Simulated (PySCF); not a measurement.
# CoCl₄−: ligand-field states, part 3 of 3

PySCF 2.14.0. Atoms count from 0.

## Step 8: Ligand-field states: state-averaged CASSCF (angle to the S4 axis at 80°)

The job: settings as JSON, then the geometry in Å.

```
{"job": {"kind": "lf", "basis": {"metal": "x2c-TZVPall", "ligand": "x2c-SVPall"}, "nevpt": true, "reuse": true}, "charge": -1, "metal": "Co", "open_shell": "d6"}
Co     0.000000     0.000000     0.000000
Cl     1.532001     1.532001     0.382026
Cl    -1.532001    -1.532001     0.382026
Cl    -1.532001     1.532001    -0.382026
Cl     1.532001    -1.532001    -0.382026
```

With the program's defaults for keys left out, this is: state-averaged CASSCF of the metal d shell, SC-NEVPT2 on the averaged canonical orbitals, state-interaction spin-orbit coupling.

What it wrote:

```text
basis functions 120, electrons 96, active (6e, 5o)
start from the orbitals of the previous structure
stage 1: DIIS on the effective Fock matrix, level shift 0.30
cycle   1  E = -3233.3967079033  dE = -3.233e+03  max|g| = 1.469e+00
cycle   2  E = -3234.2900567070  dE = -8.933e-01  max|g| = 5.318e-01
cycle   3  E = -3234.4522688343  dE = -1.622e-01  max|g| = 1.005e+00
cycle   4  E = -3234.7938900352  dE = -3.416e-01  max|g| = 1.322e-01
cycle   5  E = -3234.8303541076  dE = -3.646e-02  max|g| = 1.325e-01
cycle   6  E = -3234.7997558723  dE =  3.060e-02  max|g| = 1.166e-01
cycle   7  E = -3234.8033551752  dE = -3.599e-03  max|g| = 1.370e-01
cycle   8  E = -3234.8128442944  dE = -9.489e-03  max|g| = 1.510e-01
cycle   9  E = -3234.8184008942  dE = -5.557e-03  max|g| = 1.715e-01
cycle  10  E = -3234.7057229359  dE =  1.127e-01  max|g| = 3.227e-01
cycle  11  E = -3234.0577720713  dE =  6.480e-01  max|g| = 7.744e-01
cycle  12  E = -3233.7271233325  dE =  3.306e-01  max|g| = 9.499e-01
cycle  13  E = -3233.5314892192  dE =  1.956e-01  max|g| = 1.083e+00
cycle  14  E = -3233.2535512155  dE =  2.779e-01  max|g| = 1.141e+00
cycle  15  E = -3233.1854278648  dE =  6.812e-02  max|g| = 1.288e+00
stage 2: quasi-Newton rotations from the point of smallest gradient
cycle  17  E = -3234.8786195830  dE = -7.886e-02  max|g| = 8.726e-02
cycle  19  E = -3234.8902723826  dE = -1.165e-02  max|g| = 4.481e-02
cycle  20  E = -3234.8945300142  dE = -4.258e-03  max|g| = 1.305e-02
cycle  21  E = -3234.8949366707  dE = -4.067e-04  max|g| = 3.603e-03
cycle  22  E = -3234.8949625279  dE = -2.586e-05  max|g| = 1.098e-03
cycle  23  E = -3234.8949657564  dE = -3.228e-06  max|g| = 4.540e-04
cycle  24  E = -3234.8949660431  dE = -2.867e-07  max|g| = 1.732e-04
cycle  25  E = -3234.8949660874  dE = -4.436e-08  max|g| = 8.115e-05
cycle  26  E = -3234.8949660938  dE = -6.336e-09  max|g| = 2.181e-05
cycle  27  E = -3234.8949660950  dE = -1.216e-09  max|g| = 7.870e-06
converged average energy = -3234.8949660950

 mult deg   label        CASSCF/cm-1   NEVPT2/cm-1
   3   1   3A2                 0.0           0.0
   5   1   5A1            -10818.6        2916.8
   3   2   3E                583.8        3522.9
   5   2   5E              -8811.2        7636.2
   3   1   3B1              3020.0        8426.2
   5   1   5B1             -5273.9        9851.5
   1   1   1B2             12201.5       13096.3
   1   1   1B1             13284.4       13695.4
   3   2   3E               8035.3       15371.3
   1   2   1E              12611.0       16246.4
   1   1   1A1             12813.3       18339.3
   3   1   3A1             10611.1       22590.4
   1   1   1A1             19187.6       22934.8
   1   2   1E              19509.8       25125.1
   1   1   1B1             19712.0       25905.9
   3   1   3B2             13992.4       26875.9
   3   2   3E              15179.7       27149.8
   3   1   3B1             15038.3       27809.7
   3   2   3E              16304.9       28052.8
   3   1   3A1             17180.7       28686.9
   3   1   3A2             15066.8       30011.8
   3   2   3E              14890.1       30092.8
   5   1   5B2              7082.6       30535.2
   3   2   3E              20703.9       32232.5
   3   1   3B2             18445.2       32656.0
   3   1   3A2             18447.1       32992.5
   3   1   3B1             20477.5       33229.3
   1   1   1B1             24928.9       34306.2
   1   1   1B2             22458.5       34574.2
   1   1   1A1             25265.1       35035.0
   3   1   3B1             25184.1       35992.0
   3   2   3E              22942.7       36351.3
   3   1   3A1             23707.4       36470.0
   1   2   1E              23673.9       38465.1
   1   1   1A2             24227.6       39791.7
   1   2   1E              32856.7       40204.2
   1   2   1E              30494.7       42451.5
   1   1   1A2             29159.4       42967.3
   1   1   1B2             33673.1       46632.1
   3   1   3A2             29657.7       46784.1
   1   1   1A1             36474.2       47192.3
   1   1   1B1             34557.9       47519.5
   1   2   1E              36839.5       48144.7
   3   1   3A2             28324.1       48478.7
   3   2   3E              30167.7       50438.1
   3   1   3B2             31062.9       51074.2
   3   2   3E              33911.9       51742.7
   3   1   3B2             38486.4       56198.8
   3   1   3A1             37362.0       56365.6
   1   1   1B1             44038.1       57451.5
   3   2   3E              50065.9       59332.7
   1   1   1B2             41199.9       59480.9
   1   1   1A2             49544.2       60206.9
   3   1   3A2             52677.0       61544.7
   1   2   1E              40964.1       61656.3
   1   1   1B2             48178.3       61673.0
   1   1   1A1             45907.5       62131.1
   1   1   1A1             40426.5       62148.4
   1   2   1E              48991.0       62382.0
   3   1   3B2             53570.3       63087.1

spin-orbit levels / cm-1
      0.00  x1  3A2 0.93 3E 0.03 5A1 0.03
     76.13  x2  3A2 0.95
   3035.46  x1  5A1 0.81 3E 0.17
   3055.55  x1  5A1 0.88 3E 0.11
   3160.32  x2  5A1 0.94 3A2 0.03
   3185.36  x1  5A1 0.95 3A2 0.03
   3502.32  x1  3E 0.80 5A1 0.18
   3601.60  x1  3E 0.88 5A1 0.12
   3749.16  x2  3E 0.94
   3876.80  x1  3E 0.99
   3957.46  x1  3E 0.95 3A2 0.03
   7492.17  x2  5E 0.92 3B1 0.07
   7721.65  x1  5E 0.91 3B1 0.07
   7737.02  x1  5E 0.96
   7904.68  x2  5E 0.96
   8015.95  x1  5E 0.98
   8058.22  x1  5E 0.97
   8136.43  x2  5E 0.99
   8769.30  x2  3B1 0.90 5E 0.08
   8791.28  x1  3B1 0.91 5E 0.07
  10074.59  x1  5B1 0.98
  10074.79  x1  5B1 0.98
  10119.90  x2  5B1 0.98
  10133.60  x1  5B1 0.98
  13372.38  x1  1B2 0.99
  13715.26  x1  1B1 0.88 3E 0.11
  15508.53  x1  3E 0.99
  15588.98  x2  3E 0.96 1E 0.03
  15699.88  x1  3E 0.88 1B1 0.11
  15720.76  x1  3E 0.99
```

It took 8.5 s on 1 thread of Arm Neoverse V1, shared host; peak memory 0.31 GiB.

Warnings kept with the result: strongly covalent, metal-shell active space is small for this complex.

In short:

| quantity | value |
| --- | --- |
| spin-orbit constant ζ | 507 cm⁻¹ |

Powder susceptibility:

| T (K) | χT (cm³ K/mol) | μ(eff) |
| --- | --- | --- |
| 2 | 0.059 | 0.69 |
| 20 | 0.586 | 2.17 |
| 100 | 1.395 | 3.34 |
| 300 | 1.519 | 3.48 |

## Step 9: Ligand-field states: state-averaged CASSCF (angle to the S4 axis at 90°)

The job: settings as JSON, then the geometry in Å.

```
{"job": {"kind": "lf", "basis": {"metal": "x2c-TZVPall", "ligand": "x2c-SVPall"}, "nevpt": true, "reuse": true}, "charge": -1, "metal": "Co", "open_shell": "d6"}
Co     0.000000     0.000000     0.000000
Cl     1.555635     1.555635     0.000000
Cl    -1.555635    -1.555635     0.000000
Cl    -1.555635     1.555635     0.000000
Cl     1.555635    -1.555635     0.000000
```

With the program's defaults for keys left out, this is: state-averaged CASSCF of the metal d shell, SC-NEVPT2 on the averaged canonical orbitals, state-interaction spin-orbit coupling.

What it wrote:

```text
basis functions 120, electrons 96, active (6e, 5o)
start from the orbitals of the previous structure
stage 1: DIIS on the effective Fock matrix, level shift 0.30
cycle   1  E = -3232.4968405689  dE = -3.232e+03  max|g| = 2.016e+00
cycle   2  E = -3234.3178969741  dE = -1.821e+00  max|g| = 5.731e-01
cycle   3  E = -3234.5064006756  dE = -1.885e-01  max|g| = 8.660e-01
cycle   4  E = -3234.7572993591  dE = -2.509e-01  max|g| = 1.334e-01
cycle   5  E = -3234.8305629082  dE = -7.326e-02  max|g| = 1.285e-01
cycle   6  E = -3234.7940980449  dE =  3.646e-02  max|g| = 1.088e-01
cycle   7  E = -3234.7969824676  dE = -2.884e-03  max|g| = 1.368e-01
cycle   8  E = -3234.6338679052  dE =  1.631e-01  max|g| = 3.214e-01
cycle   9  E = -3234.1692933162  dE =  4.646e-01  max|g| = 7.020e-01
cycle  10  E = -3233.6375757813  dE =  5.317e-01  max|g| = 9.861e-01
cycle  11  E = -3232.9576465068  dE =  6.799e-01  max|g| = 1.300e+00
cycle  12  E = -3232.2633366937  dE =  6.943e-01  max|g| = 1.553e+00
cycle  13  E = -3231.7424199424  dE =  5.209e-01  max|g| = 1.747e+00
cycle  14  E = -3231.4616772560  dE =  2.807e-01  max|g| = 1.886e+00
cycle  15  E = -3231.2991059477  dE =  1.626e-01  max|g| = 1.957e+00
stage 2: quasi-Newton rotations from the point of smallest gradient
cycle  17  E = -3234.8719739320  dE = -7.788e-02  max|g| = 5.536e-02
cycle  18  E = -3234.8784255518  dE = -6.452e-03  max|g| = 1.868e-02
cycle  19  E = -3234.8792463697  dE = -8.208e-04  max|g| = 1.065e-02
cycle  20  E = -3234.8792610245  dE = -1.465e-05  max|g| = 9.206e-03
cycle  21  E = -3234.8793883121  dE = -1.273e-04  max|g| = 1.970e-03
cycle  22  E = -3234.8793942745  dE = -5.962e-06  max|g| = 1.072e-03
cycle  23  E = -3234.8793956640  dE = -1.390e-06  max|g| = 2.549e-04
cycle  24  E = -3234.8793957678  dE = -1.038e-07  max|g| = 7.119e-05
cycle  25  E = -3234.8793957772  dE = -9.356e-09  max|g| = 1.633e-05
cycle  26  E = -3234.8793957778  dE = -6.089e-10  max|g| = 6.236e-06
converged average energy = -3234.8793957778

 mult deg   label        CASSCF/cm-1   NEVPT2/cm-1
   3   1   3A2g                0.0           0.0
   3   2   3Eg               263.4        3021.7
   5   1   5A1g            -9398.7        5598.7
   3   1   3B2g             2302.9        7054.3
   5   2   5Eg             -7506.1       10245.4
   1   1   1B1g            12500.4       13405.1
   1   1   1B2g            13664.7       13704.0
   5   1   5B2g            -2906.1       14022.5
   3   2   3Eg              8260.5       15011.8
   1   2   1Eg             12630.7       16224.4
   1   1   1A1g            12566.4       18173.5
   1   1   1A1g            19817.8       22985.9
   1   1   1B2g            19717.4       24766.4
   1   2   1Eg             20106.4       24812.9
   3   1   3A1g            11790.8       24914.7
   3   2   3Eg             16553.7       29613.9
   3   1   3B1g            15690.9       30161.6
   3   1   3B2g            16912.5       31068.7
   3   2   3Eg             17854.8       31362.6
   3   1   3A1g            18732.3       31557.5
   3   2   3Eg             16353.1       32694.1
   3   1   3A2g            16760.3       33751.6
   3   1   3B1g            19290.8       34096.3
   3   2   3Eg             22553.0       34584.2
   3   1   3A2g            20340.0       35907.9
   5   1   5B1g            11227.4       36936.2
   1   1   1A1g            26574.1       37092.5
   3   1   3B2g            22725.2       37102.7
   1   1   1B1g            24110.2       37508.5
   1   1   1B2g            26304.2       37713.5
   3   2   3Eg             24586.9       39404.3
   3   1   3B2g            27012.0       39554.5
   3   1   3A1g            26164.0       40579.9
   1   2   1Eg             24983.8       41048.0
   1   1   1A2g            25432.2       42564.2
   1   2   1Eg             31506.4       43078.9
   1   2   1Eg             34771.0       44735.0
   1   1   1A2g            31220.3       46215.3
   1   1   1B1g            34561.9       47324.9
   1   1   1A1g            38522.1       49914.8
   1   1   1B2g            36897.5       50279.1
   1   2   1Eg             38674.4       51089.2
   3   1   3A2g            33212.4       52305.0
   3   1   3A2g            31804.7       53301.3
   3   2   3Eg             34036.4       56357.7
   3   1   3B1g            35223.3       57264.5
   3   2   3Eg             37550.2       57788.1
   3   1   3B1g            42438.8       62222.6
   3   2   3Eg             52151.5       62449.1
   3   1   3A1g            41761.0       63257.7
   1   1   1B2g            46941.2       63395.8
   1   1   1A2g            52357.2       63980.8
   1   1   1A1g            62199.8       65793.5
   1   1   1B1g            44877.5       66035.1
   1   1   1A1g            49565.4       66655.8
   3   1   3A2g            55586.2       66709.8
   1   1   1B1g            51831.7       67238.0
   1   2   1Eg             52189.7       67735.1
   1   2   1Eg             44633.5       67829.1
   1   1   1A1g            44225.6       68153.6

spin-orbit levels / cm-1
      0.00  x1  3A2g 0.94 3Eg 0.04
     76.58  x2  3A2g 0.96
   2895.06  x1  3Eg 0.96
   3034.15  x1  3Eg 0.99
   3239.43  x2  3Eg 0.95
   3366.31  x1  3Eg 1.00
   3469.83  x1  3Eg 0.95 3A2g 0.05
   5786.17  x1  5A1g 0.99
   5786.54  x1  5A1g 0.99
   5796.73  x2  5A1g 0.98
   5800.16  x1  5A1g 0.98
   7250.41  x2  3B2g 0.97
   7322.25  x1  3B2g 0.97
  10204.43  x2  5Eg 0.98
  10320.00  x1  5Eg 0.98
  10384.64  x1  5Eg 0.98
  10493.11  x2  5Eg 0.98
  10597.90  x1  5Eg 0.99
  10641.82  x1  5Eg 0.98
  10734.98  x2  5Eg 0.99
  13612.94  x1  1B2g 0.82 3Eg 0.17
  13661.86  x1  1B1g 0.99
  14174.54  x1  5B2g 0.96 3Eg 0.04
  14175.95  x1  5B2g 0.96 3Eg 0.03
  14226.30  x2  5B2g 0.97
  14253.45  x1  5B2g 0.97
  15139.38  x1  3Eg 0.99
  15244.74  x2  3Eg 0.95
  15379.66  x1  3Eg 0.96 5B2g 0.03
  15406.62  x1  3Eg 0.96 5B2g 0.03
```

It took 8.3 s on 1 thread of Arm Neoverse V1, shared host; peak memory 0.31 GiB.

Warnings kept with the result: strongly covalent, metal-shell active space is small for this complex.

In short:

| quantity | value |
| --- | --- |
| spin-orbit constant ζ | 510 cm⁻¹ |

Powder susceptibility:

| T (K) | χT (cm³ K/mol) | μ(eff) |
| --- | --- | --- |
| 2 | 0.061 | 0.70 |
| 20 | 0.608 | 2.21 |
| 100 | 1.445 | 3.40 |
| 300 | 1.575 | 3.55 |

## Step 10: The runs side by side

From the NEVPT2 states (cm⁻¹; the spread is that of the fitted one-electron ligand-field levels):

| step | setting | ground state | next state | orbital spread | Racah B | ζ | μ(eff), 300 K |
| --- | --- | --- | --- | --- | --- | --- | --- |
| 2 | as given | 5E | 5T2 at 7787 | 7095 | 904 | 502 | 5.07 |
| 3 | angle to the S4 axis at 45 | 5B1 | 5A1 at 1879 | 10443 | 922 | 502 | 5.19 |
| 4 | angle to the S4 axis at 50 | 5B1 | 5A1 at 1041 | 8714 | 909 | 502 | 5.10 |
| 5 | angle to the S4 axis at 60 | 5A1 | 5B1 at 1338 | 10404 | 915 | 502 | 5.09 |
| 6 | angle to the S4 axis at 65 | 5A1 | 5B1 at 2712 | 13913 | 943 | 503 | 5.11 |
| 7 | angle to the S4 axis at 72 | 5A1 | 3A2 at 1919 | 19450 | 997 | 504 | 5.08 |
| 8 | angle to the S4 axis at 80 | 3A2 | 5A1 at 2917 | 24623 | 1097 | 507 | 3.48 |
| 9 | angle to the S4 axis at 90 | 3A2g | 3Eg at 3022 | 28651 | 1127 | 510 | 3.55 |

## Step 11: Outcome

This closing draws on all 3 parts.

| quantity | value |
| --- | --- |
| spin-orbit constant ζ (step 2, state-averaged CASSCF) | 502 cm⁻¹ |
| ground multiplicity, μ(eff) at 300 K (step 2, 4 donors at 2.20 Å) | 5, 5.07 μB |
| ground multiplicity, μ(eff) at 300 K (step 3, 4 donors at 2.20 Å) | 5, 5.19 μB |
| ground multiplicity, μ(eff) at 300 K (step 4, 4 donors at 2.20 Å) | 5, 5.10 μB |
| ground multiplicity, μ(eff) at 300 K (step 5, 4 donors at 2.20 Å) | 5, 5.09 μB |
| ground multiplicity, μ(eff) at 300 K (step 6, 4 donors at 2.20 Å) | 5, 5.11 μB |
| ground multiplicity, μ(eff) at 300 K (step 7, 4 donors at 2.20 Å) | 5, 5.08 μB |
| ground multiplicity, μ(eff) at 300 K (step 8, 4 donors at 2.20 Å) | 3, 3.48 μB |
| ground multiplicity, μ(eff) at 300 K (step 9, 4 donors at 2.20 Å) | 3, 3.55 μB |

In words: In step 2, χT goes from 0.48 at 2 K to 3.22 cm³ K/mol at 300 K, as higher levels fill or mix in. In step 8 the ground spin is not settled: NEVPT2 puts multiplicity 3 lowest, 2917 cm⁻¹ below multiplicity 5, and CASSCF favours 5. In step 9 the ground spin is not settled: NEVPT2 puts multiplicity 3 lowest, 5599 cm⁻¹ below multiplicity 5, and CASSCF favours 5. The spread of the ligand-field levels runs from 7095 cm⁻¹ (as given) to 28651 cm⁻¹ (angle to the S4 axis at 90); μ(eff) at 300 K: 3.48 to 5.19 μB; the ground multiplicity changes (5, 3). The bonding is strongly covalent, and an active space of the metal's shell alone is small for it, so these values are rough.
